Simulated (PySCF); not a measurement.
# C₄H₁₃BS: NMR shifts, electronic excitations and K edges in gas and solvents, part 2 of 2

PySCF 2.14.0. Atoms count from 0. Earlier steps stand in the parts before.

### Step 8. K-edge absorption: BHandHLYP/def2-SVPD+aug-pcX-1+pcseg-1

What the job is given:

```
{"job": {"kind": "xas", "xc": "BHandHLYP", "basis": {"default": "aug-pcX-1", "H": "pcseg-1", "S": "def2-SVPD"}}, "charge": 0, "multiplicity": 1}
C     -2.793791    -0.208806     0.179118
B     -1.635154     0.620783    -0.563654
S      0.089344     0.204901     0.320200
C      0.431580    -1.492544    -0.166843
C      1.263630     1.114937    -0.716187
C      2.709808     0.955003    -0.296733
H     -2.884368     0.021119     1.254094
H     -3.758668     0.062795    -0.281807
H     -2.705747    -1.304343     0.074138
H     -1.416673     0.317747    -1.734263
H     -1.662698     1.834086    -0.379772
H      1.432916    -1.797006     0.164936
H      0.322815    -1.592149    -1.256347
H     -0.320372    -2.118433     0.331483
H      0.922889     2.157428    -0.627208
H      1.079557     0.805002    -1.756844
H      3.054786    -0.085773    -0.390922
H      3.354995     1.571651    -0.940859
H      2.863796     1.274090     0.744585
```

Level: core-valence-separated TDA BHandHLYP/aug-pcX-1 H:pcseg-1 S:def2-SVPD, K edges, non-relativistic, gas phase.

The program printed:

```text
coarse grid: 15120 points
cycle   1  E = -582.9021959050  dE =  3.587e-01  |g| = 3.925e-01  |ddm| = 4.499e+00
cycle   2  E = -582.9271784587  dE = -2.498e-02  |g| = 2.980e-01  |ddm| = 1.045e+00
cycle   3  E = -582.9520320587  dE = -2.485e-02  |g| = 4.532e-02  |ddm| = 4.263e-01
cycle   4  E = -582.9525735454  dE = -5.415e-04  |g| = 1.635e-02  |ddm| = 9.476e-02
cycle   5  E = -582.9526405471  dE = -6.700e-05  |g| = 3.383e-03  |ddm| = 2.475e-02
cycle   6  E = -582.9526437905  dE = -3.243e-06  |g| = 9.673e-04  |ddm| = 6.142e-03
final grid: 137624 points
cycle   7  E = -583.0112959091  dE = -6.999e-05  |g| = 3.733e-03  |ddm| = 3.969e-02
cycle   8  E = -583.0112967191  dE = -8.100e-07  |g| = 3.126e-03  |ddm| = 7.209e-03
cycle   9  E = -583.0112990813  dE = -2.362e-06  |g| = 2.396e-04  |ddm| = 3.268e-03
cycle  10  E = -583.0112990968  dE = -1.556e-08  |g| = 1.173e-04  |ddm| = 5.591e-04
cycle  11  E = -583.0112991005  dE = -3.655e-09  |g| = 2.045e-05  |ddm| = 1.950e-04
cycle  12  E = -583.0112991007  dE = -1.714e-10  |g| = 7.525e-06  |ddm| = 6.125e-05
converged SCF energy = -583.0112991007

B K edge
   eV          f      from atoms
  188.503   0.06232   B1
  189.270   0.00305   B1
  189.524   0.00701   B1
  189.805   0.01069   B1
  189.911   0.00888   B1
  190.092   0.00333   B1
  190.370   0.00113   B1
  190.543   0.00066   B1

C K edge
   eV          f      from atoms
  284.258   0.00499   C0
  284.946   0.01365   C0
  285.176   0.01924   C0
  285.332   0.00348   C0
  285.416   0.00883   C0
  285.502   0.06011   C4
  285.534   0.04794   C3
  285.593   0.00748   C5
  285.883   0.00357   C0
  286.080   0.00098   C0
  286.106   0.00715   C0
  286.215   0.00221   C0
  286.269   0.00112   C0
  286.315   0.02752   C5
  286.395   0.03188   C5
  286.436   0.01206   C3
  286.473   0.00196   C0
  286.719   0.01328   C4
  286.803   0.00488   C0
  286.903   0.00326   C0
```

Run time: 36 s. Hardware: 1 thread, shared host.

### Step 9. Comparing the runs: NMR shifts

Shifts (ppm) of some atoms, chosen among heavy atoms and hydrogens apart, with basis size and wall time:

| run | C4 | C3 | C5 | H10 | H9 | B1 | S2 | functions | time |
| --- | --- | --- | --- | --- | --- | --- | --- | --- | --- |
| PBE0/pcSseg-1 in acetone | 41.9 | 23.2 | 13.0 | 2.05 | 1.71 | -15.1 | 3 | 174 | 34 s |
| PBE0/pcSseg-1 in dimethylsulfoxide | 41.9 | 23.2 | 13.0 | 2.02 | 1.69 | -15.1 | 2 | 174 | 31 s |

The continuum's effect on the ground state:

| solvent | ε | polarisation energy (Eh) | μ (D) |
| --- | --- | --- | --- |
| acetone | 20.49 | -0.0117 | 6.02 |
| dimethylsulfoxide | 46.83 | -0.0123 | 6.08 |

### Step 10. Run by run: electronic excitations

Excitations and ground-state properties, with basis size and wall time:

| run | lowest singlet (eV) | brightest (eV) | f | gap (eV) | α (Å³) | μ (D) | functions | time |
| --- | --- | --- | --- | --- | --- | --- | --- | --- |
| CAM-B3LYP/def2-SVPD | 6.85 | 7.76 | 0.111 | 9.88 | 13.45 | 4.65 | 231 | 66 s |
| CAM-B3LYP/def2-SVPD in acetone | 7.02 | 7.97 | 0.140 | 10.30 | 18.15 | 5.98 | 231 | 53 s |
| CAM-B3LYP/def2-SVPD in dimethylsulfoxide | 7.02 | 7.98 | 0.153 | 10.30 | 18.45 | 6.04 | 231 | 53 s |

The continuum's effect on the ground state:

| solvent | ε | polarisation energy (Eh) | μ (D) |
| --- | --- | --- | --- |
| acetone | 20.49 | -0.0114 | 5.98 |
| dimethylsulfoxide | 46.83 | -0.0121 | 6.04 |

### Step 11. Outcome

This closing draws on all 2 parts.

```
                                                                       quantity                                                  value
                                                                    point group                                                     C1
                                           rotational constants (main isotopes)                                   5.34, 1.52, 1.31 GHz
                                13C shifts against TMS (PBE0/pcSseg-1, acetone)                             41.9, 23.2, 13.0, -2.0 ppm
1H shifts against TMS (PBE0/pcSseg-1, acetone, means over atoms taken as alike)          2.56, 2.19, 2.14, 2.05, 1.71, 1.31, -0.09 ppm
                           11B shifts against BF3·OEt2 (PBE0/pcSseg-1, acetone)                                              -15.1 ppm
                                33S shifts against CS2 (PBE0/pcSseg-1, acetone)                                                  3 ppm
                                           lowest singlet (CAM-B3LYP/def2-SVPD)                            6.85 eV (181 nm), f = 0.014
                                       brightest single state of those computed                            state 5, 7.76 eV, f = 0.111
                                                                       B K edge  first line 188.50 eV, strongest 188.50 eV (f = 0.062)
                                                                       C K edge  first line 284.26 eV, strongest 285.50 eV (f = 0.060)
                                                       range of the shift of S2                                             2 to 3 ppm
                                                    range of the lowest singlet                                        6.85 to 7.02 eV
```

What this shows: Over 7 steps the energy fell by 0.105 eV; of the close pairs, B1–H10 changed most, 1.189 to 1.227 Å. At PBE0/pcSseg-1: The widest tensor belongs to S2: span 216 ppm, with a paramagnetic part of -568 ppm. The lowest singlet, at 6.85 eV, is HOMO→LUMO+1 0.47, HOMO−1→LUMO+1 0.16 and is weak; of the 6 states computed, the strongest absorption comes from state 5 at 7.76 eV (the last state computed is bright too, and its partners may lie past the list). At the B edge the strongest single line lifts a 1s electron of B1 into several orbitals, led by LUMO+14 (weight 0.10), and it is the first line. At the C edge the strongest single line lifts a 1s electron of C4 into several orbitals, led by LUMO+9 (weight 0.26), 1.2 eV above the first line. Absolute edge energies from this method are off by several eV; spacings are better. The continuum holds electrostatics alone: no hydrogen bonds to the solvent, and the gas-phase geometry is kept. The lowest singlet runs from 6.85 eV (CAM-B3LYP/def2-SVPD) to 7.02 eV (CAM-B3LYP/def2-SVPD in dimethylsulfoxide), while the orbital gap spans 9.88 to 10.30 eV. The lowest state need not be the same one in every run.
